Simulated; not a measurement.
# TlBi: the cost of one run

Method: DFT r2SCAN, scalar-relativistic, plane waves, PAW.

## 1. The starting structure

It takes space group Fmm2 (No. 42, orthorhombic). The conventional cell has a = 2.502 Å, b = 6.965 Å, c = 4.329 Å, α = 90.00°, β = 90.00°, γ = 90.00°. Around B (site symmetry mm2) lie 3 N at 1.44 Å. Around N (site symmetry mm2) lie 3 B at 1.44 Å.

As a file:

```cif
data_structure
_symmetry_space_group_name_H-M 'Fmm2'
_symmetry_Int_Tables_number 42
_cell_length_a 2.5016
_cell_length_b 6.9649
_cell_length_c 4.3289
_cell_angle_alpha 90.000
_cell_angle_beta 90.000
_cell_angle_gamma 90.000
_cell_volume 75.42
loop_
_atom_site_label
_atom_site_type_symbol
_atom_site_symmetry_multiplicity
_atom_site_Wyckoff_symbol
_atom_site_fract_x
_atom_site_fract_y
_atom_site_fract_z
_atom_site_occupancy
B1 B 4 a 0.50000 0.00000 0.50007 1
N1 N 4 a 0.50000 0.00000 0.16663 1
```

It goes back to an entry of the Materials Project.

It is the result of an earlier relaxation at this level (volume 9.43 Å³/atom; gap on the mesh: 4.32 eV).

## 2. Swap B → Tl, N → Bi

The start of TlBi: fractional positions of relaxed BN, cell scaled by 1.509 to suit the new radii.

## 3. Probe: one point at the start (TlBi)

input.yaml reads:

```yaml
crystal:
  lattice:
    - [0.0, 5.2567139744, 3.2672280388]
    - [1.8880760215, 0.0, 3.2672280388]
    - [1.8880760215, 5.2567139744, 0.0]
  atoms:
    - { symbol: Tl, position: [7.32535e-05, 7.32535e-05, 0.9999267465] }
    - { symbol: Bi, position: [0.6666267365, 0.6666267365, 0.3333732635] }
basis:
  ecutwfc: 500
kpoints:
  mp_grid: { grid: [6, 6, 6] }
hamiltonian:
  xc: r2scan
scf:
  occupations: { method: gaussian, width: 0.1 }
output:
  forces: true
  stress: true
  eigenvalues: true
```

**Question.** How long does this run take on 1 thread of an x86-64 CPU, shared host, and how much memory does it need?

About 7.4 s, with a peak of 0.72 GiB.
